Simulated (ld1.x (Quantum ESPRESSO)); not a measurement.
# A PAW potential for S, from input to tests, part 2 of 2

Aim: build the potential from the settings below, then test how well it stands in for the atom: other configurations, scattering, ghost states and the plane-wave cutoff that it needs.

ld1.x (Quantum ESPRESSO) 7.5; LDA (PW92), scalar-relativistic. Step numbers count through all parts.

## 3. Transferability test

File S.test.in:

```
 &input
   title='S', zed=16., rel=1, dft='PW', iswitch=2,
   config='[Ne] 3s2 3p4 3d-2'
 /
 &test
   file_pseudo='S.UPF', nconf=10,
   configts(1)='3s2 3p4',
   configts(2)='3s2 3p3',
   configts(3)='3s2 3p2',
   configts(4)='3s2 3p1',
   configts(5)='3s2 3p0',
   configts(6)='3s0 3p6',
   configts(7)='3s1 3p4',
   configts(8)='3s2 3p4.3',
   configts(9)='3s2 3p4', lsdts(9)=1,
   configts(10)='3s2 3p3', lsdts(10)=1
 /
```

Command:

```bash
$ ld1.x < S.test.in > S.test.out
```

S.test.out, the pseudopotential blocks:

```text
     ---------------------- Testing the pseudopotential ----------------------

     S
     scalar relativistic calculation

     atomic number is 16.00   valence charge is  6.00
     dft =SLA  PW   NOGX NOGC   lsd =0 sic =0 latt =0  beta=0.20 tr2=1.0E-14
     mesh =1151 r(mesh) =  99.72449 xmin = -7.00 dx = 0.01250

     n l     nl             e AE (Ry)        e PS (Ry)    De AE-PS (Ry)
     1 0     3S   1( 2.00)       -1.27013       -1.27014        0.00001
     2 1     3P   1( 4.00)       -0.52235       -0.52235        0.00000

     eps = 8.7E-15  iter =  3

     Etot =    -795.663844 Ry,    -397.831922 Ha,  -10825.558097 eV
     Etotps =   -63.472401 Ry,     -31.736200 Ha,    -863.586010 eV

     Ekin =      26.740266 Ry,      13.370133 Ha,     363.819847 eV
     Encl =     -58.637777 Ry,     -29.318889 Ha,    -797.807600 eV
     Ehrt =      16.847589 Ry,       8.423795 Ha,     229.223132 eV
     Ecxc =     -48.422479 Ry,     -24.211239 Ha,    -658.821389 eV
     (Ecc =     -18.508639 Ry,      -9.254320 Ha,    -251.822868 eV)

     ---------------------- End of pseudopotential test ----------------------

     ---------------------- Testing the pseudopotential ----------------------

     S
     scalar relativistic calculation

     atomic number is 16.00   valence charge is  6.00
     dft =SLA  PW   NOGX NOGC   lsd =0 sic =0 latt =0  beta=0.20 tr2=1.0E-14
     mesh =1151 r(mesh) =  99.72449 xmin = -7.00 dx = 0.01250

     n l     nl             e AE (Ry)        e PS (Ry)    De AE-PS (Ry)
     1 0     3S   1( 2.00)       -2.03080       -2.03099        0.00019
     2 1     3P   1( 3.00)       -1.24062       -1.24077        0.00015

     eps = 2.5E-15  iter = 16

     Etot =    -794.792296 Ry,    -397.396148 Ha,  -10813.700069 eV
     Etotps =   -62.600734 Ry,     -31.300367 Ha,    -851.726376 eV
     dEtot_ae =       0.871549 Ry
     dEtot_ps =       0.871667 Ry,   Delta E=      -0.000118 Ry

     Ekin =      25.714867 Ry,      12.857434 Ha,     349.868592 eV
     Encl =     -53.184674 Ry,     -26.592337 Ha,    -723.614350 eV
     Ehrt =      12.637280 Ry,       6.318640 Ha,     171.938957 eV
     Ecxc =     -47.768208 Ry,     -23.884104 Ha,    -649.919576 eV
     (Ecc =     -18.508639 Ry,      -9.254320 Ha,    -251.822868 eV)

     ---------------------- End of pseudopotential test ----------------------

     ---------------------- Testing the pseudopotential ----------------------

     S
     scalar relativistic calculation

     atomic number is 16.00   valence charge is  6.00
     dft =SLA  PW   NOGX NOGC   lsd =0 sic =0 latt =0  beta=0.20 tr2=1.0E-14
     mesh =1151 r(mesh) =  99.72449 xmin = -7.00 dx = 0.01250

     n l     nl             e AE (Ry)        e PS (Ry)    De AE-PS (Ry)
     1 0     3S   1( 2.00)       -2.89564       -2.89661        0.00097
     2 1     3P   1( 2.00)       -2.06333       -2.06423        0.00091

     eps = 2.6E-15  iter =  9

     Etot =    -793.148161 Ry,    -396.574080 Ha,  -10791.330476 eV
     Etotps =   -60.956036 Ry,     -30.478018 Ha,    -829.349116 eV
     dEtot_ae =       2.515684 Ry
     dEtot_ps =       2.516365 Ry,   Delta E=      -0.000682 Ry

     Ekin =      23.682581 Ry,      11.841290 Ha,     322.217927 eV
     Encl =     -46.302442 Ry,     -23.151221 Ha,    -629.976816 eV
     Ehrt =       8.650770 Ry,       4.325385 Ha,     117.699726 eV
     Ecxc =     -46.986945 Ry,     -23.493472 Ha,    -639.289953 eV
     (Ecc =     -18.508639 Ry,      -9.254320 Ha,    -251.822868 eV)

     ---------------------- End of pseudopotential test ----------------------

     ---------------------- Testing the pseudopotential ----------------------

     S
     scalar relativistic calculation

     atomic number is 16.00   valence charge is  6.00
     dft =SLA  PW   NOGX NOGC   lsd =0 sic =0 latt =0  beta=0.20 tr2=1.0E-14
     mesh =1151 r(mesh) =  99.72449 xmin = -7.00 dx = 0.01250

     n l     nl             e AE (Ry)        e PS (Ry)    De AE-PS (Ry)
     1 0     3S   1( 2.00)       -3.84269       -3.84590        0.00321
     2 1     3P   1( 1.00)       -2.97041       -2.97361        0.00320

     eps = 7.9E-16  iter =  7

     Etot =    -790.637824 Ry,    -395.318912 Ha,  -10757.175605 eV
     Etotps =   -58.443674 Ry,     -29.221837 Ha,    -795.166696 eV
     dEtot_ae =       5.026020 Ry
     dEtot_ps =       5.028727 Ry,   Delta E=      -0.002706 Ry

     Ekin =      20.466686 Ry,      10.233343 Ha,     278.463450 eV
     Encl =     -37.986818 Ry,     -18.993409 Ha,    -516.836991 eV
     Ehrt =       5.184608 Ry,       2.592304 Ha,      70.540190 eV
     Ecxc =     -46.108150 Ry,     -23.054075 Ha,    -627.333344 eV
     (Ecc =     -18.508639 Ry,      -9.254320 Ha,    -251.822868 eV)

     ---------------------- End of pseudopotential test ----------------------

     ---------------------- Testing the pseudopotential ----------------------

     S
     scalar relativistic calculation

     atomic number is 16.00   valence charge is  6.00
     dft =SLA  PW   NOGX NOGC   lsd =0 sic =0 latt =0  beta=0.20 tr2=1.0E-14
     mesh =1151 r(mesh) =  99.72449 xmin = -7.00 dx = 0.01250

     n l     nl             e AE (Ry)        e PS (Ry)    De AE-PS (Ry)
     1 0     3S   1( 2.00)       -4.85516       -4.86379        0.00863  !
     2 1     3P   1( 0.00)       -3.94588       -3.95485        0.00897  !

     eps = 5.8E-15  iter =  7

     Etot =    -787.184838 Ry,    -393.592419 Ha,  -10710.195335 eV
     Etotps =   -54.984818 Ry,     -27.492409 Ha,    -748.106559 eV
     dEtot_ae =       8.479007 Ry
     dEtot_ps =       8.487583 Ry,   Delta E=      -0.008577 Ry

     Ekin =      15.878730 Ry,       7.939365 Ha,     216.041126 eV
     Encl =     -28.171374 Ry,     -14.085687 Ha,    -383.291072 eV
     Ehrt =       2.462001 Ry,       1.231000 Ha,      33.497228 eV
     Ecxc =     -45.154174 Ry,     -22.577087 Ha,    -614.353840 eV
     (Ecc =     -18.508639 Ry,      -9.254320 Ha,    -251.822868 eV)

     ---------------------- End of pseudopotential test ----------------------

     ---------------------- Testing the pseudopotential ----------------------

     S
     scalar relativistic calculation

     atomic number is 16.00   valence charge is  6.00
     dft =SLA  PW   NOGX NOGC   lsd =0 sic =0 latt =0  beta=0.20 tr2=1.0E-14
     mesh =1151 r(mesh) =  99.72449 xmin = -7.00 dx = 0.01250

     n l     nl             e AE (Ry)        e PS (Ry)    De AE-PS (Ry)
     1 0     3S   1( 0.00)       -1.36572       -1.36576        0.00004
     2 1     3P   1( 6.00)       -0.59923       -0.59926        0.00003

     eps = 8.5E-15  iter =  8

     Etot =    -794.149018 Ry,    -397.074509 Ha,  -10804.947838 eV
     Etotps =   -61.957515 Ry,     -30.978758 Ha,    -842.974940 eV
     dEtot_ae =       1.514826 Ry
     dEtot_ps =       1.514886 Ry,   Delta E=      -0.000060 Ry

     Ekin =      25.123360 Ry,      12.561680 Ha,     341.820727 eV
     Encl =     -55.184108 Ry,     -27.592054 Ha,    -750.818036 eV
     Ehrt =      16.341753 Ry,       8.170876 Ha,     222.340872 eV
     Ecxc =     -48.238520 Ry,     -24.119260 Ha,    -656.318503 eV
     (Ecc =     -18.508639 Ry,      -9.254320 Ha,    -251.822868 eV)

     ---------------------- End of pseudopotential test ----------------------

     ---------------------- Testing the pseudopotential ----------------------

     S
     scalar relativistic calculation

     atomic number is 16.00   valence charge is  6.00
     dft =SLA  PW   NOGX NOGC   lsd =0 sic =0 latt =0  beta=0.20 tr2=1.0E-14
     mesh =1151 r(mesh) =  99.72449 xmin = -7.00 dx = 0.01250

     n l     nl             e AE (Ry)        e PS (Ry)    De AE-PS (Ry)
     1 0     3S   1( 1.00)       -2.07933       -2.07954        0.00021
     2 1     3P   1( 4.00)       -1.28209       -1.28227        0.00018

     eps = 3.5E-15  iter = 14

     Etot =    -793.998555 Ry,    -396.999277 Ha,  -10802.900679 eV
     Etotps =   -61.806946 Ry,     -30.903473 Ha,    -840.926345 eV
     dEtot_ae =       1.665289 Ry
     dEtot_ps =       1.665455 Ry,   Delta E=      -0.000165 Ry

     Ekin =      24.870729 Ry,      12.435365 Ha,     338.383509 eV
     Encl =     -51.411102 Ry,     -25.705551 Ha,    -699.483679 eV
     Ehrt =      12.405747 Ry,       6.202873 Ha,     168.788782 eV
     Ecxc =     -47.672320 Ry,     -23.836160 Ha,    -648.614955 eV
     (Ecc =     -18.508639 Ry,      -9.254320 Ha,    -251.822868 eV)

     ---------------------- End of pseudopotential test ----------------------

     ---------------------- Testing the pseudopotential ----------------------

     S
     scalar relativistic calculation

     atomic number is 16.00   valence charge is  6.00
     dft =SLA  PW   NOGX NOGC   lsd =0 sic =0 latt =0  beta=0.20 tr2=1.0E-14
     mesh =1151 r(mesh) =  99.72449 xmin = -7.00 dx = 0.01250

     n l     nl             e AE (Ry)        e PS (Ry)    De AE-PS (Ry)
     1 0     3S   1( 2.00)       -1.06792       -1.06792        0.00000
     2 1     3P   1( 4.30)       -0.33230       -0.33229       -0.00000

     eps = 8.1E-15  iter = 13

     Etot =    -795.791688 Ry,    -397.895844 Ha,  -10827.297493 eV
     Etotps =   -63.600255 Ry,     -31.800127 Ha,    -865.325551 eV
     dEtot_ae =      -0.127843 Ry
     dEtot_ps =      -0.127854 Ry,   Delta E=       0.000011 Ry

     Ekin =      26.879464 Ry,      13.439732 Ha,     365.713737 eV
     Encl =     -59.981387 Ry,     -29.990694 Ha,    -816.088350 eV
     Ehrt =      18.088733 Ry,       9.044366 Ha,     246.109744 eV
     Ecxc =     -48.587064 Ry,     -24.293532 Ha,    -661.060682 eV
     (Ecc =     -18.508639 Ry,      -9.254320 Ha,    -251.822868 eV)

     ---------------------- End of pseudopotential test ----------------------

     ---------------------- Testing the pseudopotential ----------------------

     S
     scalar relativistic calculation

     atomic number is 16.00   valence charge is  6.00
     dft =SLA  PW   NOGX NOGC   lsd =1 sic =0 latt =0  beta=0.20 tr2=1.0E-14
     mesh =1151 r(mesh) =  99.72449 xmin = -7.00 dx = 0.01250

     n l     nl             e AE (Ry)        e PS (Ry)    De AE-PS (Ry)
     1 0     3S   1( 1.00)       -1.32022       -1.32022       -0.00000
     2 1     3P   1( 3.00)       -0.56712       -0.56711       -0.00001
     1 0     3S   2( 1.00)       -1.19486       -1.19495        0.00008
     2 1     3P   2( 1.00)       -0.45619       -0.45624        0.00005

     eps = 9.4E-16  iter = 11

     Etot =    -795.719002 Ry,    -397.859501 Ha,  -10826.308548 eV
     Etotps =   -63.527534 Ry,     -31.763767 Ha,    -864.336131 eV
     dEtot_ae =      -0.055157 Ry
     dEtot_ps =      -0.055133 Ry,   Delta E=      -0.000024 Ry

     Ekin =      26.802316 Ry,      13.401158 Ha,     364.664084 eV
     Encl =     -58.726580 Ry,     -29.363290 Ha,    -799.015825 eV
     Ehrt =      16.887321 Ry,       8.443661 Ha,     229.763709 eV
     Ecxc =     -48.490591 Ry,     -24.245295 Ha,    -659.748099 eV
     (Ecc =     -18.508639 Ry,      -9.254320 Ha,    -251.822868 eV)

     ---------------------- End of pseudopotential test ----------------------

     ---------------------- Testing the pseudopotential ----------------------

     S
     scalar relativistic calculation

     atomic number is 16.00   valence charge is  6.00
     dft =SLA  PW   NOGX NOGC   lsd =1 sic =0 latt =0  beta=0.20 tr2=1.0E-14
     mesh =1151 r(mesh) =  99.72449 xmin = -7.00 dx = 0.01250

     n l     nl             e AE (Ry)        e PS (Ry)    De AE-PS (Ry)
     1 0     3S   1( 1.00)       -2.10943       -2.10967        0.00025
     2 1     3P   1( 3.00)       -1.31349       -1.31367        0.00019
     1 0     3S   2( 1.00)       -1.88477       -1.88531        0.00054
     2 1     3P   2( 0.00)       -1.10654       -1.10695        0.00041

     eps = 6.1E-15  iter =  7

     Etot =    -794.944639 Ry,    -397.472320 Ha,  -10815.772809 eV
     Etotps =   -62.752941 Ry,     -31.376470 Ha,    -853.797257 eV
     dEtot_ae =       0.719205 Ry
     dEtot_ps =       0.719460 Ry,   Delta E=      -0.000255 Ry

     Ekin =      25.878966 Ry,      12.939483 Ha,     352.101273 eV
     Encl =     -53.396232 Ry,     -26.698116 Ha,    -726.492741 eV
     Ehrt =      12.712245 Ry,       6.356122 Ha,     172.958902 eV
     Ecxc =     -47.947920 Ry,     -23.973960 Ha,    -652.364692 eV
     (Ecc =     -18.508639 Ry,      -9.254320 Ha,    -251.822868 eV)

     ---------------------- End of pseudopotential test ----------------------
```

The tests as a table, with energies relative to 3s2 3p4. Spin-polarised rows fill open shells by Hund's rule and count from the unpolarised reference.

```csv
valence configuration,charge,ΔE all-electron (eV),error AE − PS (meV)
3s2 3p3,+1,11.858,-1.6
3s2 3p2,+2,34.228,-9.3
3s2 3p1,+3,68.382,-37
3s2 3p0,+4,115.363,-117
3s0 3p6,0,20.610,-0.8
3s1 3p4,+1,22.657,-2.2
3s2 3p4.3,-0.3,-1.739,+0.1
3s2 3p4 (spin-polarised),0,-0.750,-0.3
3s2 3p3 (spin-polarised),+1,9.785,-3.5
```

## 4. Scattering by logarithmic derivatives

Taken from the files of the generation run. The phase is arctan(r·u′/u) with u = r·R, unwrapped, with energies in Ry. A pole is an energy at which the radial function vanishes at the test radius. The pseudo phase is shifted by a multiple of π to meet the all-electron one at the reference energy. Levels narrower than the energy grid can be missing from the poles. The last column is the largest difference on the grid between −1 and +1 Ry.

| channel | radius (bohr) | reference (Ry) | poles AE | poles PS | window around the reference with phases within 0.05 rad (Ry) | largest difference near zero (rad) |
| --- | --- | --- | --- | --- | --- | --- |
| s | 2.16 | -1.27 | -0.08 | -0.08 | the whole range | 0.000 |
| p | 2.16 | -0.52 | 1.04 | 1.04 | below 4.6 | 0.000 |
| d | 2.16 | -0.15 | 2.42 | 2.42 | the whole range | 0.001 |

Phases (rad) along the scan:

| E (Ry) | d AE | d PS | s AE | s PS |
| --- | --- | --- | --- | --- |
| -3.00 | 1.311 | 1.312 | 1.146 | 1.146 |
| -2.52 | 1.289 | 1.289 | 1.010 | 1.010 |
| -2.04 | 1.260 | 1.261 | 0.658 | 0.658 |
| -1.56 | 1.221 | 1.221 | -0.405 | -0.405 |
| -1.08 | 1.163 | 1.163 | -1.197 | -1.197 |
| -0.60 | 1.068 | 1.068 | -1.448 | -1.448 |
| -0.12 | 0.883 | 0.883 | -1.563 | -1.563 |
| 0.36 | 0.416 | 0.416 | -1.635 | -1.635 |
| 0.84 | -0.580 | -0.580 | -1.691 | -1.691 |
| 1.32 | -1.187 | -1.187 | -1.742 | -1.742 |
| 1.80 | -1.422 | -1.422 | -1.796 | -1.796 |
| 2.28 | -1.544 | -1.544 | -1.860 | -1.860 |
| 2.76 | -1.627 | -1.627 | -1.949 | -1.949 |
| 3.24 | -1.697 | -1.697 | -2.088 | -2.089 |
| 3.72 | -1.770 | -1.771 | -2.345 | -2.346 |
| 4.20 | -1.862 | -1.864 | -2.867 | -2.872 |
| 4.68 | -2.005 | -2.017 | -3.604 | -3.613 |

## 5. Cutoff and ghost test in a Bessel basis

This step uses the generator's waves and projectors in a separate script. Basis: spherical Bessel functions vanishing at 20 bohr, q² up to the cutoff; potential fixed at the reference.

All-electron valence levels (Ry): 3s -1.2701, 3p -0.5223. The lowest levels of each channel (Ry) by cutoff; the last column sums, over occupied levels, occupation times the distance from the level at 400 Ry. A positive value at high cutoff is not a bound level.

| cutoff (Ry) | s #1 | p #1 | d #1 | f #1 | Σ f·Δε (mRy) |
| --- | --- | --- | --- | --- | --- |
| 8 | -1.2481 | -0.4757 | 0.0720 | 0.1178 | 230.8 |
| 12 | -1.2610 | -0.5124 | 0.0720 | 0.1178 | 58.2 |
| 18 | -1.2691 | -0.5217 | 0.0715 | 0.1178 | 4.8 |
| 21 | -1.2697 | -0.5222 | 0.0714 | 0.1178 | 1.6 |
| 30 | -1.2698 | -0.5223 | 0.0714 | 0.1178 | 0.9 |
| 40 | -1.2701 | -0.5223 | 0.0714 | 0.1178 | 0.3 |
| 400 | -1.2702 | -0.5224 | 0.0714 | 0.1178 | 0.0 |

The sum stays within 10 mRy from 18 Ry and within 1 mRy from 30 Ry. The sum leaves out empty levels, which can need more. Ghost test: no level below the all-electron spectrum of its channel (s, p, d, f tested).

## 6. Results

The summary covers parts 1 to 2.

```
                                                quantity                  value
               cutoffs for 10 and 1 mRy, occupied levels        18 Ry and 30 Ry
                                            bound ghosts             none found
         largest test error (AE − PS), unpolarised tests  -117 meV, for 3s2 3p0
largest phase difference near zero energy, channels read              0.001 rad
         lowest eigenvalue of the overlap (Bessel basis)              0.443 (s)
               density cutoff estimated by the generator                 245 Ry
```

In words: By total energies transferability is fair for so large an energy: the largest error is 117 meV on 115.4 eV, for 3s2 3p0. That test lies far up in energy; among those under 40 eV, nearer to bonding, the largest error is 9.3 meV. It counts as soft on the atom at that tolerance, with 18 Ry needed at the looser tolerance. It is free of bound ghosts as far as tested. Near zero energy the phases of the channels with partial waves agree within 0.001 rad. All of this concerns the isolated atom, not yet a solid.

The calculation behind this took 2.2 s (wall time) on one thread of Intel Xeon 6975P-C. The machine was shared with other jobs, which can slow a run.
